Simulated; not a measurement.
# NaMoO3: the cost of one run

Program: an electronic-structure code. Level of theory: DFT PBE, scalar-relativistic, plane waves, PAW. These are calculated values, not measurements.

## Step 1: The structure to begin with

Symmetry: I4mm, No. 107, tetragonal system. The conventional cell has a = 3.650 Å, b = 3.650 Å, c = 8.903 Å, α = 90.00°, β = 90.00°, γ = 90.00°. Na (site symmetry 4mm) is surrounded by 5 O at 2.06 to 2.20 Å. Around Mo (site symmetry 4mm) lie 4 Na at 2.77 Å and 12 O at 2.79 to 2.88 Å. O (site symmetry 2mm) is surrounded by 6 O at 2.17 to 2.58 Å and 2 Na at 2.20 Å and 4 Mo at 2.87 to 2.88 Å. 

Structure file:

```
Na Mo O
1.0
    -1.82505    1.82505    4.45140
     1.82505   -1.82505    4.45140
     1.82505    1.82505   -4.45140
Na Mo O
1 1 3
Direct
  0.52040 0.52040 0.00000
  0.13360 0.13360 0.00000
  0.88270 0.38270 0.50000
  0.38270 0.88270 0.50000
  0.75150 0.75150 0.00000
```

This is candidate A: LaGa3Cu type (I4mm, No. 107).

(A quick probe on a coarse mesh, which set the mesh and smearing, is not shown.)

## Step 3: Rough relaxation on the coarse mesh (candidate A)

The input, input.yaml:

```yaml
crystal:
  lattice:
    - [-1.8250463686, 1.8250463686, 4.4513970327]
    - [1.8250463686, -1.8250463686, 4.4513970327]
    - [1.8250463686, 1.8250463686, -4.4513970327]
  atoms:
    - { symbol: Na, position: [0.5204, 0.5204, 0.0] }
    - { symbol: Mo, position: [0.1336, 0.1336, 0.0], spin: 3.06 }
    - { symbol: O, position: [0.8827, 0.3827, 0.5], spin: -0.97 }
    - { symbol: O, position: [0.3827, 0.8827, 0.5], spin: -0.97 }
    - { symbol: O, position: [0.7515, 0.7515, 0.0], spin: -0.66 }
basis:
  ecutwfc: 420
kpoints:
  mp_grid: { grid: [6, 6, 6] }
hamiltonian:
  xc: pbe
scf:
  occupations: { method: gaussian, width: 0.1 }
  lower_state_search: "off"
output:
  forces: true
  stress: true
  eigenvalues: true
  populations: true
magnetization:
  spin_polarized: true
relax:
  adjacent_minimum: "off"
  f_tol: 0.04
  max_steps: 70
  cell: { stress_tol: 0.4 }
```

The run is started by

```console
> dft run input.yaml --threads 1 --pin off --max-ram 2560MiB --backend cpu --events-out ev --progress --plain --runs-dir out
```

Q: Estimate wall time and peak memory on 1 thread of Arm Neoverse V1, shared host.

About 6 min, with a peak of 0.48 GiB.
